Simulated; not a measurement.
# HfBeS3: the cost of one run

Method: DFT PBE, scalar-relativistic, plane waves, PAW.

### 1 The starting structure

The structure is cubic, space group Pm-3m (No. 221). Conventional cell: a = 4.452 Å, b = 4.452 Å, c = 4.452 Å, α = 90.00°, β = 90.00°, γ = 90.00°. Hf (site symmetry m-3m) has 6 S at 2.23 Å as nearest neighbours. Be (site symmetry m-3m) has 12 S at 3.15 Å as nearest neighbours. Around S (site symmetry 4/mmm) lie 2 Hf at 2.23 Å and 4 Be at 3.15 Å.

Coordinates:

```xyz
5
Lattice="4.4519 0.0000 0.0000 0.0000 4.4519 0.0000 0.0000 0.0000 4.4519" Properties=species:S:1:pos:R:3 pbc="T T T"
Hf    0.0000    0.0000    0.0000
Be    2.2259    2.2259    2.2259
S     2.2259    0.0000    0.0000
S     0.0000    2.2259    0.0000
S     0.0000    0.0000    2.2259
```

A structure generator made this guess: species swapped into a database cell of K3IO (Pm-3m, No. 221), with S on the K sites, Be on the I sites and Hf on the O sites. Lengths come from tabulated atomic sizes and are only a guess.

### 2 The guess as it stands, on a coarse mesh

File input.yaml:

```yaml
crystal:
  lattice:
    - [4.45185503, 0.0, 0.0]
    - [0.0, 4.45185503, 0.0]
    - [0.0, 0.0, 4.45185503]
  atoms:
    - { symbol: Hf, position: [0.0, 0.0, 0.0] }
    - { symbol: Be, position: [0.5, 0.5, 0.5] }
    - { symbol: S, position: [0.5, 0.0, 0.0] }
    - { symbol: S, position: [0.0, 0.5, 0.0] }
    - { symbol: S, position: [0.0, 0.0, 0.5] }
basis:
  ecutwfc: 420
kpoints:
  mp_grid: { grid: [4, 4, 4] }
hamiltonian:
  xc: pbe
scf:
  occupations: { method: gaussian, width: 0.1 }
  lower_state_search: "off"
output:
  forces: true
  stress: true
  eigenvalues: true
```

Run with:

```bash
dft run input.yaml --threads 1 --pin off --max-ram 2048MiB --backend cpu --events-out ev --progress --plain --runs-dir out
```

What time and memory should one allow on 1 thread of Arm Neoverse V1, shared host?

About 2 s, with a peak of 0.33 GiB.
